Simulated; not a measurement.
# Mg2ZnS3: one candidate of a structure search, part 3 of 4

The task: take a trial cell of Mg2ZnS3 to zero force and stress, then test the end with a random kick.

DFT PBE, scalar-relativistic, plane waves, PAW.

**4. Full relaxation**

The end of the coarse run is made exact in the group found at a tolerance of 0.06 Å and reduced to its primitive cell.

File input.yaml:

```yaml
crystal:
  lattice:
    - [3.6801164325, 0.0, 0.0]
    - [-1.8400582163, 3.1870743194, 0.0]
    - [0.0, 0.0, 8.956250958]
  atoms:
    - { symbol: Mg, position: [0.6666666667, 0.3333333333, 0.8314104591] }
    - { symbol: Mg, position: [0.3333333333, 0.6666666667, 0.1685895409] }
    - { symbol: Zn, position: [0.0, 0.0, 0.5] }
    - { symbol: S, position: [0.3333333333, 0.6666666667, 0.6610890018] }
    - { symbol: S, position: [0.6666666667, 0.3333333333, 0.3389109982] }
    - { symbol: S, position: [0.0, 0.0, 0.0] }
basis:
  ecutwfc: 420
kpoints:
  mp_grid: { grid: [12, 12, 4] }
hamiltonian:
  xc: pbe
scf:
  occupations: { method: gaussian, width: 0.02 }
output:
  forces: true
  stress: true
  eigenvalues: true
  write_density: true
  write_potential: true
  elf: true
  volumetric_format: npy
relax:
  adjacent_minimum: "off"
  f_tol: 0.01
  max_steps: 80
  cell: { stress_tol: 0.05 }
```

Command:

```sh
$ dft run input.yaml --threads 1 --pin off --max-ram 2560MiB --backend cpu --events-out ev --progress --plain --runs-dir out
```

The program printed:

```text
Warning: RAYON_NUM_THREADS=1 ignored (pool sized by the plan → 1); use --threads N
Engine: dft, aarch64-unknown-linux-gnu
Pseudopotentials: kind: paw
Pseudopotential: Mg, paw, valence charge 10, recommended cutoff 420 eV (normal), Mg.paw
Pseudopotential: Zn, paw, valence charge 12, recommended cutoff 420 eV (normal), Zn.paw
Pseudopotential: S, paw, valence charge 6, recommended cutoff 420 eV (normal), S.paw
Functional definition: PBE
  parameter kappa = 0.804
  parameter beta = 0.06672455060314922
  exchange = pbe_x(kappa = kappa, mu = beta*pi^2/3)
  correlation = pbe_c(beta = beta)
Crystal: 6 atoms, lattice volume = 105.046 Å³
Basis set: ecut = 420 eV, 2045 PW (Γ), exchange–correlation on 50×50×120 points (8 copies of the dense FFT grid, shifted against one another)
Bands: 31, of which v1, the nominal top of the filled ones, is band 25 counted from 1 (24 counted from 0)
Symmetry: 12 space group operations
Space group: P-3m1 (ITA 164), of the structure as read, at distance tolerance 4.7e-5 Å
k-points: 69 of 576
Non-local potential: Mg, projectors of the file, l = 0: 3, l = 1: 2, l = 2: 1
Non-local potential: Zn, projectors of the file, l = 0: 2, l = 1: 2, l = 2: 3, l = 3: 1
Non-local potential: S, projectors of the file, l = 0: 2, l = 1: 2, l = 2: 2
PAW form: soft (Blöchl's): semilocal exchange-correlation on the pseudo side does not see the compensation charge
PAW one-centre angular grid: Mg, 110 points (default); XC on 64 Gauss nodes
PAW one-centre angular grid: Zn, 590 points (default); XC on 64 Gauss nodes
PAW one-centre angular grid: S, 110 points (default); XC on 64 Gauss nodes
Initial density: superposition of atomic densities (neutral atoms: chi_scale 0, normalization atom), corrected by the library's trained network
Initial wavefunctions: pseudopotential atomic-orbital guess
Functional: x = pbe(κ = 0.804, μ = 0.2195149727645171), c = pbe(β = 0.06672455060314922)
SCF iter   1: F=—  HF=-9879.533453 eV  |F-HF|=—  |Δ(HF+E_count)|=         —  Δρ=1.14e-3  dr2=6.92e-3  ethr=1.77e-3  ⟨swp⟩=6.6  Hψ=9921  notcnv=0  defer=2
preconditioner: auto → Resta (q_TF=auto, 2.411 Å⁻¹)  ε∞=5.2  [insulator: Δε(μ)=1.577 eV  Ē_g=10.303 eV  σ=0.020 eV  W_gap=1.00  n_scr=24 (ndim 8)  ℏωp=21.1 eV  f_vac=0.000  D(μ)=0.00/eV (n_scr^D=0)  ε∞_Penn≈5.2]
SCF iter   2: F=—  HF=-9879.530451 eV  |F-HF|=—  |Δ(HF+E_count)|=   3.00e-3  Δρ=6.46e-4  dr2=1.99e-3  ethr=1.38e-5  ⟨swp⟩=2.0  Hψ=4028  notcnv=0  defer=94
SCF iter   3: F=—  HF=-9879.530063 eV  |F-HF|=—  |Δ(HF+E_count)|=   3.88e-4  Δρ=5.58e-4  dr2=5.54e-4  ethr=3.97e-6  ⟨swp⟩=2.0  Hψ=3293  notcnv=0  defer=94
SCF iter   4: F=—  HF=-9879.529845 eV  |F-HF|=—  |Δ(HF+E_count)|=   2.18e-4  Δρ=2.29e-4  dr2=7.30e-5  ethr=1.11e-6  ⟨swp⟩=2.0  Hψ=3094  notcnv=0  defer=94
SCF iter   5: F=—  HF=-9879.529872 eV  |F-HF|=—  |Δ(HF+E_count)|=   2.70e-5  Δρ=6.79e-5  dr2=6.32e-6  ethr=1.46e-7  ⟨swp⟩=2.0  Hψ=3019  notcnv=0  defer=95
SCF iter   6: F=—  HF=-9879.529873 eV  |F-HF|=—  |Δ(HF+E_count)|=   1.32e-6  Δρ=1.92e-5  dr2=4.49e-7  ethr=1.26e-8  ⟨swp⟩=2.6  Hψ=3579  notcnv=0  defer=95
SCF iter   7: F=-9879.529873 eV  HF=-9879.529873 eV  |F-HF|=1.53e-8  |Δ(HF+E_count)|=   2.03e-7  Δρ=5.71e-6  dr2=2.09e-8  ethr=2.00e-10  ⟨swp⟩=13.2  Hψ=15575  notcnv=0
SCF 1 converged in 7 iterations: F = -9879.529873 eV  dr2 = 2.09e-8
relax step   1: F+E_penalty+E_count = -9879.52987324 eV  Δ(F+E_penalty+E_count) = +0.000e0 eV  max|allowed force component| = 9.222e-3 eV/Å  Δτ_max = 0.0000 Å  P = -0.145 GPa  Ω = 105.046 Å³  (7 SCF iters, dr2 threshold 1.00e-7 eV, accepted)
Crystal: 6 atoms, lattice volume = 104.882 Å³
Basis set: ecut = 420 eV, 2071 PW (Γ), exchange–correlation on 50×50×120 points (8 copies of the dense FFT grid, shifted against one another)
Initial density: handed on by an earlier stage of this run
Initial wavefunctions: those handed on with the density
iter 1 solved again at ethr=1.75e-7 eV; its pass at ethr=3.10e-3 eV (dr2=8.73e-5 eV) is discarded
SCF iter   1: F=—  HF=-9879.530049 eV  |F-HF|=—  |Δ(HF+E_count)|=         —  Δρ=3.34e-4  dr2=1.30e-4  ethr=1.75e-7  ⟨swp⟩=3.3  Hψ=11272  notcnv=0
preconditioner: auto → Resta (q_TF=auto, 2.411 Å⁻¹)  ε∞=5.2  [insulator: Δε(μ)=1.556 eV  Ē_g=10.335 eV  σ=0.020 eV  W_gap=1.00  n_scr=24 (ndim 8)  ℏωp=21.1 eV  f_vac=0.000  D(μ)=0.00/eV (n_scr^D=0)  ε∞_Penn≈5.2]
SCF iter   2: F=—  HF=-9879.530094 eV  |F-HF|=—  |Δ(HF+E_count)|=   4.47e-5  Δρ=2.01e-4  dr2=5.49e-5  ethr=1.75e-7  ⟨swp⟩=1.0  Hψ=2139  notcnv=0
SCF iter   3: F=—  HF=-9879.530093 eV  |F-HF|=—  |Δ(HF+E_count)|=   1.27e-6  Δρ=6.03e-5  dr2=2.67e-6  ethr=1.10e-7  ⟨swp⟩=2.0  Hψ=3312  notcnv=0
SCF iter   4: F=—  HF=-9879.530092 eV  |F-HF|=—  |Δ(HF+E_count)|=   8.40e-7  Δρ=3.07e-5  dr2=6.52e-7  ethr=5.34e-9  ⟨swp⟩=2.0  Hψ=3105  notcnv=0
SCF iter   5: F=-9879.530092 eV  HF=-9879.530092 eV  |F-HF|=2.23e-8  |Δ(HF+E_count)|=   7.13e-8  Δρ=9.67e-6  dr2=6.10e-8  ethr=4.42e-10  ⟨swp⟩=8.9  Hψ=14087  notcnv=0
SCF 2 converged in 5 iterations: F = -9879.530092 eV  dr2 = 6.10e-8
relax step   2: F+E_penalty+E_count = -9879.53009185 eV  Δ(F+E_penalty+E_count) = -2.186e-4 eV  max|allowed force component| = 5.694e-3 eV/Å  Δτ_max = 0.0006 Å  P = -0.022 GPa  Ω = 104.882 Å³  energy of the carried Pulay correction = +3.300e-5 eV  (5 SCF iters, dr2 threshold 2.21e-7 eV, accepted)
Crystal: 6 atoms, lattice volume = 104.875 Å³
iter 1 solved again at ethr=3.48e-8 eV; its pass at ethr=3.10e-3 eV (dr2=1.74e-5 eV) is discarded
SCF iter   1: F=—  HF=-9879.530385 eV  |F-HF|=—  |Δ(HF+E_count)|=         —  Δρ=1.59e-4  dr2=2.79e-5  ethr=3.48e-8  ⟨swp⟩=3.3  Hψ=11247  notcnv=0
preconditioner: auto → Resta (q_TF=auto, 2.411 Å⁻¹)  ε∞=5.2  [insulator: Δε(μ)=1.566 eV  Ē_g=10.334 eV  σ=0.020 eV  W_gap=1.00  n_scr=24 (ndim 8)  ℏωp=21.1 eV  f_vac=0.000  D(μ)=0.00/eV (n_scr^D=0)  ε∞_Penn≈5.2]
SCF iter   2: F=—  HF=-9879.530433 eV  |F-HF|=—  |Δ(HF+E_count)|=   4.74e-5  Δρ=9.40e-5  dr2=1.15e-5  ethr=3.48e-8  ⟨swp⟩=1.1  Hψ=2224  notcnv=0
SCF iter   3: F=—  HF=-9879.530433 eV  |F-HF|=—  |Δ(HF+E_count)|=   1.07e-7  Δρ=4.49e-5  dr2=1.36e-6  ethr=2.30e-8  ⟨swp⟩=2.0  Hψ=3312  notcnv=0
SCF iter   4: F=-9879.530432 eV  HF=-9879.530432 eV  |F-HF|=1.31e-8  |Δ(HF+E_count)|=   7.84e-7  Δρ=1.53e-5  dr2=1.61e-7  ethr=4.37e-10  ⟨swp⟩=6.1  Hψ=13620  notcnv=0
SCF 3 converged in 4 iterations: F = -9879.530432 eV  dr2 = 1.61e-7
relax step   3: F+E_penalty+E_count = -9879.53043213 eV  Δ(F+E_penalty+E_count) = -3.403e-4 eV  max|allowed force component| = 1.891e-3 eV/Å  Δτ_max = 0.0004 Å  P = -0.017 GPa  Ω = 104.875 Å³  energy of the carried Pulay correction = +3.260e-5 eV  (4 SCF iters, dr2 threshold 2.18e-7 eV, accepted)
Basis set: ecut = 420 eV, 2071 PW (Γ), exchange–correlation on 50×50×128 points (8 copies of the dense FFT grid, shifted against one another)
Initial wavefunctions: pseudopotential atomic-orbital guess (no wavefunctions were taken with the density)
iter 1 solved again at ethr=9.32e-8 eV; its pass at ethr=3.10e-3 eV (dr2=4.66e-5 eV) is discarded
SCF iter   1: F=—  HF=-9879.530328 eV  |F-HF|=—  |Δ(HF+E_count)|=         —  Δρ=5.90e-5  dr2=2.24e-7  ethr=9.32e-8  ⟨swp⟩=3.0  Hψ=15347  notcnv=0
preconditioner: auto → Resta (q_TF=auto, 2.411 Å⁻¹)  ε∞=5.2  [insulator: Δε(μ)=1.566 eV  Ē_g=10.335 eV  σ=0.020 eV  W_gap=1.00  n_scr=24 (ndim 8)  ℏωp=21.1 eV  f_vac=0.000  D(μ)=0.00/eV (n_scr^D=0)  ε∞_Penn≈5.2]
SCF iter   2: F=—  HF=-9879.530387 eV  |F-HF|=—  |Δ(HF+E_count)|=   5.85e-5  Δρ=3.03e-5  dr2=8.62e-8  ethr=4.49e-10  ⟨swp⟩=2.2  Hψ=3420  notcnv=0
SCF iter   3: F=—  HF=-9879.530396 eV  |F-HF|=—  |Δ(HF+E_count)|=   9.18e-6  Δρ=7.27e-6  dr2=2.50e-8  ethr=1.72e-10  ⟨swp⟩=2.0  Hψ=2980  notcnv=0
SCF iter   4: F=—  HF=-9879.530396 eV  |F-HF|=—  |Δ(HF+E_count)|=   1.15e-7  Δρ=3.40e-6  dr2=2.13e-9  ethr=4.99e-11  ⟨swp⟩=2.0  Hψ=3104  notcnv=0
SCF iter   5: F=—  HF=-9879.530396 eV  |F-HF|=—  |Δ(HF+E_count)|=   1.17e-7  Δρ=4.13e-7  dr2=8.36e-11  ethr=4.25e-12  ⟨swp⟩=2.1  Hψ=3282  notcnv=0
SCF iter   6: F=-9879.530396 eV  HF=-9879.530396 eV  |F-HF|=7.28e-12  |Δ(HF+E_count)|=  7.62e-10  Δρ=1.14e-7  dr2=5.77e-12  ethr=1.00e-12  ⟨swp⟩=5.1  Hψ=9184  notcnv=0
SCF 4 converged in 6 iterations: F = -9879.530396 eV  dr2 = 5.77e-12
relax step   4: F+E_penalty+E_count = -9879.53039631 eV  Δ(F+E_penalty+E_count) = +3.581e-5 eV  max|allowed force component| = 1.864e-3 eV/Å  Δτ_max = 0.0000 Å  P = -0.017 GPa  Ω = 104.875 Å³  stress off target by 1.92e-2 GPa  SCF on the basis re-selected at this cell (its energy is not comparable with the rows above)  (6 SCF iters)
basis re-selected at this cell: Δ(F+E_penalty+E_count) = +3.581e-5 eV, ΔP = +0.000 GPa vs the last step (what re-selecting the basis moved, of the pressure what is left beyond the Pulay correction that the steps carried, after the strain that the cell walked since its last selection, with what the two solves' SCF thresholds leave and, on support functions, any second-order correction that the steps lacked; it is no measure of the basis error at this ecutwfc). The dense FFT grid was sized anew with the basis: this SCF ran on 25×25×64 points, the steps before it on 25×25×60, so part of this shift can come from that change (see relax.cell in the input reference). This SCF's stress stands 1.92e-2 GPa from its target on what of the cell is left free (relax.cell.stress_tol is 5.00e-2 GPa) and its largest allowed force component is 1.86e-3 eV/Å (relax.f_tol is 1.00e-2 eV/Å): within both
SCF converged after 6 iterations
Free energy (F): -9879.530396 eV
Harris-Foulkes:  -9879.530396 eV  (|F-HF|=7.28e-12)
Internal energy: -9879.530396 eV  (E = F + TS)
E sigma→0 (E₀):  -9879.530396 eV
Fermi energy:    7.590227 eV
--- Per-component energies (eV) ---
  E_band       = -628.523947
  E_kinetic    = 607.591674
  E_local      = -5222.119943  (includes V_loc(G=0)·N_el)
  E_nonlocal   = 892.911565
  E_hartree    = 1980.405913
  E_xc         = -488.595480
  E_vxc        = -392.035293  (∫ρ·V_xc dr)
  E_paw        = -4218.124368  (= ΣΔE_a)
  E_vpaw       = -475.683392  (= ΣTr[D̂ρ^β])
  E_aug_tail   = -0.000363  (compensation charges beyond the density's cutoff)
  E_ewald      = -3431.599395
  E_smearing   = -0.000000  (= −TS)
  E_closure    = -0.000000  (closes the sum)
  Σ components = -9879.530396   (vs F -9879.530396, Δ=0.00e0)
--- Forces (eV/Å), atoms counted from 1 ---
  atom   1  Mg     0.00000000     0.00000000     0.00186407
  atom   2  Mg    -0.00000000    -0.00000000    -0.00186407
  atom   3  Zn     0.00000000    -0.00000000     0.00000000
  atom   4  S      0.00000000     0.00000000    -0.00114407
  atom   5  S     -0.00000000    -0.00000000     0.00114407
  atom   6  S     -0.00000000     0.00000000     0.00000000
  max |Σ_I F_I| component: 9.25e-18 eV/Å
--- Stress (GPa, compression-positive) ---
       -0.015649      -0.000000       0.000000
       -0.000000      -0.015649       0.000000
       -0.000000       0.000000      -0.019198
  P = ⅓ Tr σ = -0.0168 GPa (-0.168 kbar)
--- Band table (eV; the first three rows and the last of 69) ---
  k-point 0: bands = ["-68.0996", "-68.0994", "-34.8557", "-34.8525", "-34.8520", "-34.8520", "-34.8516", "-34.8516", "-6.1459", "-5.2250", "-5.1015", "0.7677", "0.7819", "0.7819", "1.0341", "1.0341", "2.6907", "2.8097", "6.1988", "6.1988", "6.6259", "6.6259", "6.6588", "6.6916", "6.6916", "9.6885", "11.2439", "11.4427", "13.3688", "13.3688", "14.1456"]
  k-point 1: bands = ["-68.0996", "-68.0994", "-34.8557", "-34.8525", "-34.8520", "-34.8520", "-34.8516", "-34.8516", "-6.0817", "-5.5207", "-4.8500", "0.7211", "0.7819", "0.7819", "1.0342", "1.0342", "2.1066", "3.7448", "6.0821", "6.2268", "6.2268", "6.5314", "6.5314", "6.7571", "6.7571", "10.1608", "11.1462", "11.4955", "13.2427", "13.2427", "14.4014"]
  k-point 2: bands = ["-68.0996", "-68.0994", "-34.8557", "-34.8525", "-34.8520", "-34.8520", "-34.8516", "-34.8516", "-5.9632", "-5.7434", "-4.7255", "0.6690", "0.7819", "0.7819", "1.0341", "1.0341", "1.9008", "4.7792", "5.0869", "6.2668", "6.2668", "6.4579", "6.4579", "6.7898", "6.7898", "10.7073", "11.0693", "11.4087", "13.1538", "13.1538", "14.1248"]
  k-point 68: bands = ["-68.0993", "-68.0993", "-34.8558", "-34.8556", "-34.8556", "-34.8548", "-34.8530", "-34.8530", "-4.4957", "-4.4957", "-4.4174", "0.8488", "0.8488", "0.9862", "1.0281", "1.0281", "2.1608", "2.8360", "2.8360", "3.8508", "4.0915", "4.0915", "4.7956", "5.3957", "5.3957", "10.4389", "12.0368", "12.0368", "13.2385", "13.3255", "13.3255"]
--- Relaxed structure (3 steps of the walk, 3 accepted, 1 SCFs on fresh bases) ---
  F+E_penalty+E_count = -9879.53039631 eV   max|allowed force component| = 1.864e-3 eV/Å   (the final SCF, on the basis selected at the relaxed cell)
  cell:  # Å, volume = 104.8747 Å³
    - [3.6728219211672046, 2.8810414661146043e-11, 4.189721560518796e-20]
    - [-1.8364109606085526, 3.180757087292761, -3.8974502616767633e-31]
    - [1.0196470255334849e-19, 5.886934846698383e-20, 8.977185001955878]
  atoms:
    - { symbol: Mg, position: [0.6666666666666666, 0.3333333333333333, 0.8314077184714429] }
    - { symbol: Mg, position: [0.3333333333333333, 0.6666666666666667, 0.16859228152855707] }
    - { symbol: Zn, position: [2.407412430484045e-35, 1.2037062152420224e-35, 0.5] }
    - { symbol: S, position: [0.3333333333333333, 0.6666666666666667, 0.660978091303808] }
    - { symbol: S, position: [0.6666666666666666, 0.3333333333333333, 0.3390219086961918] }
    - { symbol: S, position: [1.913461099192771e-35, 6.242273270376988e-36, 1.8111358157653425e-71] }
```

It took 54 s on 1 thread of Arm Neoverse V1, shared host; peak memory 0.47 GiB.

The steps of the relaxation:

| step | energy from step 1 (eV/cell) | largest force component (eV/Å) | pressure (GPa) | volume (Å³) |
| --- | --- | --- | --- | --- |
| 1 | 0.0000 | 0.0092 | -0.14 | 105.05 |
| 2 | -0.0002 | 0.0057 | -0.02 | 104.88 |
| 3 | -0.0006 | 0.0019 | -0.02 | 104.87 |
| 4 | -0.0005 | 0.0019 | -0.02 | 104.87 |

Step 1 is the start. Step 4 repeats the geometry before it on a plane-wave basis chosen anew for that cell, so its energy need not be comparable with the rows above.

|  | before | after | change |
| --- | --- | --- | --- |
| a (Å) | 3.680 | 3.673 | -0.2 % |
| b (Å) | 3.680 | 3.673 | -0.2 % |
| c (Å) | 8.956 | 8.977 | +0.2 % |
| volume (Å³/atom) | 17.51 | 17.48 | -0.2 % |
| shortest distance (Å) | 2.568 | 2.566 | -0.1 % |
| space group (0.01 Å) | P-3m1 | P-3m1 | same |

The run keeps the 12 symmetry operations of the start, so it could not have lowered the symmetry.

Density in a lattice plane of the grid's cell (edges 3.67 and 8.98 Å, at 0.000 of the third edge), which holds Zn and S.

Ten even steps from ' ' (-0.03 e/Å³) to '@' (41.38 e/Å³):
```
                    
                    
                    
                    
                    
                    
                    
                    
..                  
@@::              ::
..                  
                    
                    
                    
                    
                    
                    
                    
                    
                    
```
Columns run along the first of these edges and rows up along the second, over one cell in 10 and 20 even steps from the bottom left corner. Atoms in the plane (fractional): Zn at (0.00, 0.50), S at (0.00, 1.00).

ELF in the same plane.

Ten even steps from '0' (0.00) to '9' (0.86):
```
5898414898
9996202699
6641000146
1011111110
0014777410
0026999620
1136898631
1114777411
0011333110
0011111110
0011333110
1114777411
1136898631
0026999620
0014777410
1011111110
6641000146
9996202699
5898414898
0399414993
```
Columns run along the first of these edges and rows up along the second, over one cell in 10 and 20 even steps from the bottom left corner. Atoms in the plane (fractional): Zn at (0.00, 0.50), S at (0.00, 1.00).

Both are smooth fields of the valence electrons: close to the nuclei they are not physical.

The highest ELF values outside the cores: 0.87 in the shell around S, 0.9 Å from S.

**5. Reference for the kick test**

File input.yaml:

```yaml
crystal:
  lattice:
    - [3.6728219212, 0.0, 0.0]
    - [0.0, 6.3615141746, 0.0]
    - [0.0, 0.0, 8.977185002]
  atoms:
    - { symbol: Mg, position: [0.5, 0.1666666667, 0.8314077185] }
    - { symbol: Mg, position: [0.0, 0.6666666667, 0.8314077185] }
    - { symbol: Mg, position: [1.0, 0.3333333333, 0.1685922815] }
    - { symbol: Mg, position: [0.5, 0.8333333333, 0.1685922815] }
    - { symbol: Zn, position: [0.0, 0.0, 0.5] }
    - { symbol: Zn, position: [0.5, 0.5, 0.5] }
    - { symbol: S, position: [1.0, 0.3333333333, 0.6609780913] }
    - { symbol: S, position: [0.5, 0.8333333333, 0.6609780913] }
    - { symbol: S, position: [0.5, 0.1666666667, 0.3390219087] }
    - { symbol: S, position: [0.0, 0.6666666667, 0.3390219087] }
    - { symbol: S, position: [0.0, 0.0, 0.0] }
    - { symbol: S, position: [0.5, 0.5, 0.0] }
basis:
  ecutwfc: 420
kpoints:
  mp_grid: { grid: [4, 2, 2] }
hamiltonian:
  xc: pbe
scf:
  occupations: { method: gaussian, width: 0.1 }
  lower_state_search: "off"
output:
  forces: true
  stress: true
  eigenvalues: true
```

Command:

```sh
$ dft run input.yaml --threads 1 --pin off --max-ram 2560MiB --backend cpu --events-out ev --progress --plain --runs-dir out
```

The program printed (excerpt; [...] marks lines left out):

```text
[...]
SCF converged after 7 iterations
Free energy (F): -19758.962293 eV
[...]
E sigma→0 (E₀):  -19758.962293 eV
Fermi energy:    7.585550 eV
[...]
--- Forces (eV/Å), atoms counted from 1 ---
  atom   1  Mg     0.00000000     0.00054975    -0.00323672
  atom   2  Mg     0.00000000     0.00054975    -0.00323672
  atom   3  Mg    -0.00000000    -0.00054975     0.00323672
  atom   4  Mg    -0.00000000    -0.00054975     0.00323672
  atom   5  Zn     0.00000000     0.00000000     0.00000000
  atom   6  Zn    -0.00000000     0.00000000     0.00000000
  atom   7  S      0.00000000    -0.00391262     0.00269232
  atom   8  S      0.00000000    -0.00391262     0.00269232
[...]
--- Stress (GPa, compression-positive) ---
        0.330255       0.000000       0.000000
        0.000000      -0.070002      -0.082224
        0.000000      -0.082224      -0.146744
  P = ⅓ Tr σ = 0.0378 GPa (0.378 kbar)
--- Band table (eV; the first three rows and the last of 12) ---
[...]
```

Run time: 9.6 s. Hardware: 1 thread of Arm Neoverse V1, shared host; peak memory 0.46 GiB.

The cell holds 12 atoms, 2 times the relaxed one.

(Part 3 of 4 ends here.)
